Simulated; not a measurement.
# ScSi2: a trial structure relaxed

Where does ScSi2 go from the start given, Cr2B type (I4/mcm, No. 140)?

Computed with an electronic-structure code (DFT PBE, scalar-relativistic, plane waves, PAW, unless a step's input says otherwise).

### 1 The structure to begin with

Symmetry: I4/mcm, No. 140, tetragonal system. Conventional cell: a = 6.013 Å, b = 6.013 Å, c = 5.005 Å, α = 90.00°, β = 90.00°, γ = 90.00°. Around Sc (site symmetry 422) lie 2 Sc at 2.50 Å and 8 Si at 2.57 Å. Around Si (site symmetry m2m) lie 4 Sc at 2.57 Å.

Coordinates:

```xyz
6
Lattice="-3.0067 3.0067 2.5027 3.0067 -3.0067 2.5027 3.0067 3.0067 -2.5027" Properties=species:S:1:pos:R:3 pbc="T T T"
Sc    0.0000    0.0000    1.2514
Sc    0.0000    0.0000    3.7541
Si    1.0042    4.0109    0.0000
Si    2.0024    1.0042    0.0000
Si    2.0024   -1.0042    2.5027
Si    1.0042    2.0024    2.5027
```

### 2 Probe: one point at the start

input.yaml

```yaml
crystal:
  lattice:
    - [-3.0066569722, 3.0066569722, 2.5027447429]
    - [3.0066569722, -3.0066569722, 2.5027447429]
    - [3.0066569722, 3.0066569722, -2.5027447429]
  atoms:
    - { symbol: Sc, position: [0.25, 0.25, 0.0] }
    - { symbol: Sc, position: [0.75, 0.75, 0.0] }
    - { symbol: Si, position: [0.667, 0.167, 0.834] }
    - { symbol: Si, position: [0.167, 0.333, 0.5] }
    - { symbol: Si, position: [0.333, 0.833, 0.166] }
    - { symbol: Si, position: [0.833, 0.667, 0.5] }
basis:
  ecutwfc: 420
kpoints:
  mp_grid: { grid: [6, 6, 6] }
hamiltonian:
  xc: pbe
scf:
  occupations: { method: gaussian, width: 0.1 }
  lower_state_search: "off"
output:
  forces: true
  stress: true
  eigenvalues: true
```

Run with:

```bash
$ dft run input.yaml --threads 1 --pin off --max-ram 2560MiB --backend cpu --events-out ev --progress --plain --runs-dir out
```

What it wrote, shortened:

```text
[...]
SCF converged after 6 iterations
Free energy (F): -6811.953840 eV
[...]
E sigma→0 (E₀):  -6811.946547 eV
Entropy (-TS):   -0.014586 eV (-2.431 meV/atom)
Fermi energy:    11.554425 eV
[...]
--- Forces (eV/Å), atoms counted from 1 ---
  atom   1  Sc    -0.00000000     0.00000000     0.00000000
  atom   2  Sc    -0.00000000     0.00000000     0.00000000
  atom   3  Si    -0.39556899    -0.39556899     0.00000000
  atom   4  Si     0.39556899    -0.39556899    -0.00000000
  atom   5  Si     0.39556899     0.39556899     0.00000000
  atom   6  Si    -0.39556899     0.39556899    -0.00000000
[...]
--- Stress (GPa, compression-positive) ---
       26.503383       0.000000       0.000000
        0.000000      26.503383       0.000000
       -0.000000      -0.000000      34.925428
  P = ⅓ Tr σ = 29.3107 GPa (293.107 kbar)
--- Band table (eV; the first three rows and the last of 30) ---
  k-point 0: bands = ["-36.5814", "-36.1975", "-16.4515", "-15.3278", "-15.3278", "-15.0095", "-15.0095", "-14.3810", "0.0417", "4.9679", "6.1484", "6.1484", "8.6242", "8.6242", "8.6772", "9.4604", "9.6671", "9.6671", "9.8312", "11.0777", "11.4963", "11.7639", "13.6823", "14.5436", "15.8265"]
[...]
```

Run time: 7.5 s. Hardware: 1 thread of AMD EPYC 7R43 (Zen 3), shared host; peak memory 0.4 GiB.

From the probe: pressure 29.3 GPa, largest force 0.56 eV/Å, gap on this mesh none (metal). Stress or forces are large, so a loose relaxation on a coarse mesh comes first.

[end of part 1 of 3]
